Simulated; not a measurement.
Predict the output of the script below (unnamed code through its Python package).

The script, `bde_ch5bo2te.py`:
```python
import dft as az


def total_energy(molecule, charge=0, unpaired=0):
    calc = (
        molecule.calculation()
        .basis(gaussian="def2-TZVP")
        .functional("HF")
    )
    if charge:
        calc = calc.charge(charge)
    if unpaired:
        calc = calc.spin("collinear", total=unpaired)
    return calc.run().report["free_energy_ev"]

def without(molecule, index):
    rest = az.Crystal.molecule()
    for i, site in enumerate(molecule.cartesian_sites):
        if i != index:
            rest = rest.atom(site.symbol, site.position_ang)
    return rest

geometry_ang = [
    ("C", (-0.8108, -1.5064, -0.3816)),
    ("Te", (-1.1995, 0.4362, -1.325)),
    ("B", (0.3363, 1.3535, -0.0689)),
    ("O", (0.0898, 1.9315, 1.2387)),
    ("O", (1.7585, 1.3643, -0.5267)),
    ("H", (-1.5429, -2.1986, -0.8379)),
    ("H", (-1.0283, -1.3798, 0.6997)),
    ("H", (0.2305, -1.7584, -0.5655)),
    ("H", (0.1068, 1.1826, 1.9193)),
    ("H", (2.1425, 0.524, -0.1492)),
]
mol = az.Crystal.molecule()
for symbol, xyz in geometry_ang:
    mol = mol.atom(symbol, xyz)

whole = total_energy(mol, 0)
hydrogen = total_energy(az.Crystal.molecule().atom("H", (0, 0, 0)), 0, 1)
print(f"E(molecule) = {whole:.5f} eV, E(H) = {hydrogen:.5f} eV")
for index in [7, 9]:
    radical = total_energy(without(mol, index), 0, 1)
    print(f"H{index}: homolysis {96.485332 * (radical + hydrogen - whole):.1f} kJ/mol")
```

Output of `python bde_ch5bo2te.py`:
```text
E(molecule) = -13124.83700 eV, E(H) = -13.60052 eV
H7: homolysis 370.3 kJ/mol
H9: homolysis 288.5 kJ/mol
```

What to keep in mind:
- Total energies depend on the basis set; only differences at equal settings carry meaning.
- The geometry is a force-field or estimated start, not a minimum of this method, and the basis set is short of its limit. All parts are taken at fixed geometry, without zero-point energy.
- def2 sets replace the cores of elements past krypton by effective core potentials.
- Hartree-Fock leaves correlation out, so bond, atomisation and ionisation energies come out well too low.
- The spin-orbit lowering of heavy atoms is left out.
- It ran for 78 s on 1 thread of Intel(R) Xeon(R) Platinum 8259CL CPU @ 2.50GHz (Skylake/Cascade Lake), with other jobs on the host, peak memory 0.87 GiB.

(Lines on the test bed's own set-up are left out of the output.)
